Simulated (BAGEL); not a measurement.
# C2H4BN (SMILES CBC#N): HF/3-21G (density fitting with qzvpp-jkfit)

What is the vertical ionisation energy of C2H4BN at HF/3-21G (density fitting with qzvpp-jkfit)? 

The calculation is run with BAGEL 1.2.2.

6 further runs of the same task are left out: 3 that didn't finish, 3 set aside as unsound or not needed.

## (1) Starting point

The species is C2H4BN (8 atoms), meant as a singlet with charge 0. As SMILES, `CBC#N`. The coordinates come from a PBE0-D4/def2-TZVP relaxation.

Bond lengths: C1–B2 1.547 Å, B2–C3 1.537 Å, C3–N4 1.153 Å, C1–H5 1.098 Å, C1–H6 1.089 Å, C1–H7 1.098 Å, B2–H8 1.193 Å. Angles: C1–B2–C3 119.6°, B2–C3–N4 179.9°, C1–B2–H8 124.2°, C3–B2–H8 116.2°, B2–C1–H5 109.5°, B2–C1–H6 114.6°, B2–C1–H7 109.6°, H5–C1–H6 109.2°, H5–C1–H7 104.2°, H6–C1–H7 109.2°.

## (2) The energy at HF/3-21G (density fitting with qzvpp-jkfit)

calc.json

```json
{ "bagel" : [

{
  "title" : "molecule",
  "basis" : "3-21g",
  "df_basis" : "qzvpp-jkfit",
  "angstrom" : "true",
  "geometry" : [
    { "atom" : "C", "xyz" : [   -0.712200,    0.690600,   -0.242100 ] },
    { "atom" : "B", "xyz" : [   -0.017500,   -0.507000,    0.447700 ] },
    { "atom" : "C", "xyz" : [    1.412700,   -0.893300,    0.039800 ] },
    { "atom" : "N", "xyz" : [    2.486100,   -1.185100,   -0.264600 ] },
    { "atom" : "H", "xyz" : [   -0.733800,    0.527300,   -1.327200 ] },
    { "atom" : "H", "xyz" : [   -1.722600,    0.892900,    0.109100 ] },
    { "atom" : "H", "xyz" : [   -0.099700,    1.592700,   -0.116800 ] },
    { "atom" : "H", "xyz" : [   -0.520700,   -1.175200,    1.298500 ] }
  ]
},
{ "title" : "hf" },
{ "title" : "print", "file" : "orbitals.molden", "orbitals" : "true" }

]}
```

On the command line:

```sh
$ BAGEL_NUM_THREADS=1 BAGEL calc.json > calc.out
```

Log:

```text
* using 1 threads per process

  ===============================================================
  ===============================================================

  *** Geometry ***

  { "atom" : "C", "xyz" : [     -1.345863,      1.305045,     -0.457503 ] },
  { "atom" : "B", "xyz" : [     -0.033070,     -0.958091,      0.846030 ] },
  { "atom" : "C", "xyz" : [      2.669616,     -1.688092,      0.075211 ] },
  { "atom" : "N", "xyz" : [      4.698048,     -2.239514,     -0.500022 ] },
  { "atom" : "H", "xyz" : [     -1.386681,      0.996453,     -2.508045 ] },
  { "atom" : "H", "xyz" : [     -3.255242,      1.687336,      0.206169 ] },
  { "atom" : "H", "xyz" : [     -0.188406,      3.009767,     -0.220720 ] },
  { "atom" : "H", "xyz" : [     -0.983980,     -2.220806,      2.453809 ] },

  Number of auxiliary basis functions:      374

  Since a DF basis is specified, we compute 2- and 3-index integrals:
    o Being stored without compression. Storage requirement is 0.006 GB

  Number of basis functions:       44
  Number of electrons      :       28

    * METHOD: MOLECULE                             0.08

  *** RHF ***

  === Nuclear Repulsion ===
    85.4298655156

      * DIIS with orbital gradients will be used.

  === RHF iteration (3-21g) ===
      0       -156.19384404          0.02825003           0.01
      1       -156.25655697          0.02291625           0.01
      2       -156.32052409          0.00336217           0.01
      3       -156.32284603          0.00095146           0.01
      4       -156.32305042          0.00025020           0.01
      5       -156.32307887          0.00011780           0.01
      6       -156.32308712          0.00006235           0.01
      7       -156.32308985          0.00002645           0.01
      8       -156.32309038          0.00001070           0.01
      9       -156.32309040          0.00000384           0.01
     10       -156.32309040          0.00000090           0.01
     11       -156.32309040          0.00000031           0.01
     12       -156.32309040          0.00000008           0.01
     13       -156.32309040          0.00000003           0.01
     14       -156.32309040          0.00000001           0.01
     15       -156.32309040          0.00000001           0.01
    * SCF iteration converged.

    * Permanent dipole moment:
           (    1.137805,    -0.504419,    -0.150864) a.u.

    * METHOD: HF                                   0.26

    * METHOD: PRINT                                0.00

  ===============================================================
```

Wall time 0.51 s (1 thread of Arm Neoverse V2, shared host); peak memory 0.081 GiB.

## (3) The doublet cation

input.json

```json
{ "bagel" : [

{
  "title" : "molecule",
  "basis" : "3-21g",
  "df_basis" : "qzvpp-jkfit",
  "angstrom" : "true",
  "geometry" : [
    { "atom" : "C", "xyz" : [   -0.712200,    0.690600,   -0.242100 ] },
    { "atom" : "B", "xyz" : [   -0.017500,   -0.507000,    0.447700 ] },
    { "atom" : "C", "xyz" : [    1.412700,   -0.893300,    0.039800 ] },
    { "atom" : "N", "xyz" : [    2.486100,   -1.185100,   -0.264600 ] },
    { "atom" : "H", "xyz" : [   -0.733800,    0.527300,   -1.327200 ] },
    { "atom" : "H", "xyz" : [   -1.722600,    0.892900,    0.109100 ] },
    { "atom" : "H", "xyz" : [   -0.099700,    1.592700,   -0.116800 ] },
    { "atom" : "H", "xyz" : [   -0.520700,   -1.175200,    1.298500 ] }
  ]
},
{ "title" : "uhf", "charge" : 1, "nopen" : 1 },
{ "title" : "print", "file" : "orbitals.molden", "orbitals" : "true" }

]}
```

On the command line:

```sh
$ BAGEL_NUM_THREADS=1 BAGEL input.json > input.out
```

Log:

```text
* using 1 threads per process

  ===============================================================
  ===============================================================

  *** Geometry ***

  { "atom" : "C", "xyz" : [     -1.345863,      1.305045,     -0.457503 ] },
  { "atom" : "B", "xyz" : [     -0.033070,     -0.958091,      0.846030 ] },
  { "atom" : "C", "xyz" : [      2.669616,     -1.688092,      0.075211 ] },
  { "atom" : "N", "xyz" : [      4.698048,     -2.239514,     -0.500022 ] },
  { "atom" : "H", "xyz" : [     -1.386681,      0.996453,     -2.508045 ] },
  { "atom" : "H", "xyz" : [     -3.255242,      1.687336,      0.206169 ] },
  { "atom" : "H", "xyz" : [     -0.188406,      3.009767,     -0.220720 ] },
  { "atom" : "H", "xyz" : [     -0.983980,     -2.220806,      2.453809 ] },

  Number of auxiliary basis functions:      374

  Since a DF basis is specified, we compute 2- and 3-index integrals:
    o Being stored without compression. Storage requirement is 0.006 GB

  Number of basis functions:       44
  Number of electrons      :       28

    * METHOD: MOLECULE                             0.08

  *** Open-shell HF ***

  === Nuclear Repulsion ===
    85.4298655156

      * DIIS with orbital gradients will be used.

  === UHF iteration (3-21g) ===
      0       -155.71245372          0.05761791           0.02
      1       -155.76820891          0.05619549           0.02
      2       -155.76368294          0.06090687           0.02
      3       -155.88268808          0.00354663           0.02
      4       -155.88774730          0.00295912           0.02
      5       -155.89057458          0.00272054           0.02
      6       -155.89414547          0.00262462           0.02
      7       -155.89929289          0.00232124           0.02
      8       -155.90617855          0.00105995           0.02
      9       -155.90658766          0.00165138           0.02
     10       -155.90732843          0.00114334           0.02
     11       -155.90744595          0.00040042           0.02
     12       -155.90748649          0.00020722           0.02
     13       -155.90751541          0.00014977           0.02
     14       -155.90752900          0.00013391           0.02
     15       -155.90754338          0.00012049           0.02
     16       -155.90756562          0.00010315           0.02
     17       -155.90758211          0.00008704           0.02
     18       -155.90759975          0.00006264           0.02
     19       -155.90760946          0.00003782           0.02
     20       -155.90761138          0.00002229           0.02
     21       -155.90761197          0.00001478           0.02
     22       -155.90761235          0.00001000           0.02
     23       -155.90761254          0.00000716           0.02
     24       -155.90761265          0.00000589           0.02
     25       -155.90761277          0.00000493           0.02
     26       -155.90761288          0.00000378           0.02
     27       -155.90761302          0.00000188           0.02
     28       -155.90761304          0.00000107           0.02
     29       -155.90761304          0.00000079           0.02
     30       -155.90761304          0.00000057           0.02
     31       -155.90761304          0.00000043           0.02
     32       -155.90761304          0.00000027           0.02
     33       -155.90761304          0.00000017           0.02
     34       -155.90761304          0.00000013           0.02
     35       -155.90761304          0.00000008           0.02
     36       -155.90761304          0.00000004           0.02
     37       -155.90761304          0.00000002           0.02
     38       -155.90761304          0.00000001           0.02
     39       -155.90761304          0.00000001           0.02
     40       -155.90761304          0.00000001           0.02
    * SCF iteration converged.

    * S^2 (UHF) is 0.7883

    * Permanent dipole moment:
           (    0.039937,     0.249206,    -0.239641) a.u.

    * METHOD: UHF                                  1.00

    * METHOD: PRINT                                0.00

  ===============================================================
```

It took 1.2 s on 1 thread of Arm Neoverse V2, shared host; peak memory 0.081 GiB.

## (4) What came out

At HF/3-21G (density fitting with qzvpp-jkfit):

| quantity | value |
| --- | --- |
| singlet C2H4BN: total energy | -156.32309 Eh |
| singlet C2H4BN: dipole moment | 3.19 D |
| singlet C2H4BN: HOMO energy | -12.51 eV |
| singlet C2H4BN: LUMO energy | 1.38 eV |
| singlet C2H4BN: HOMO–LUMO gap | 13.89 eV |
| doublet cation: total energy | -155.90761 Eh |
| doublet cation: ⟨S²⟩ | 0.788 |
| vertical ionisation energy (to the doublet cation) | 11.306 eV |

Removing an electron at fixed nuclei costs 11.31 eV (261 kcal/mol). The negative HOMO energy of the first species, 12.51 eV, lies 1.20 eV above that difference.
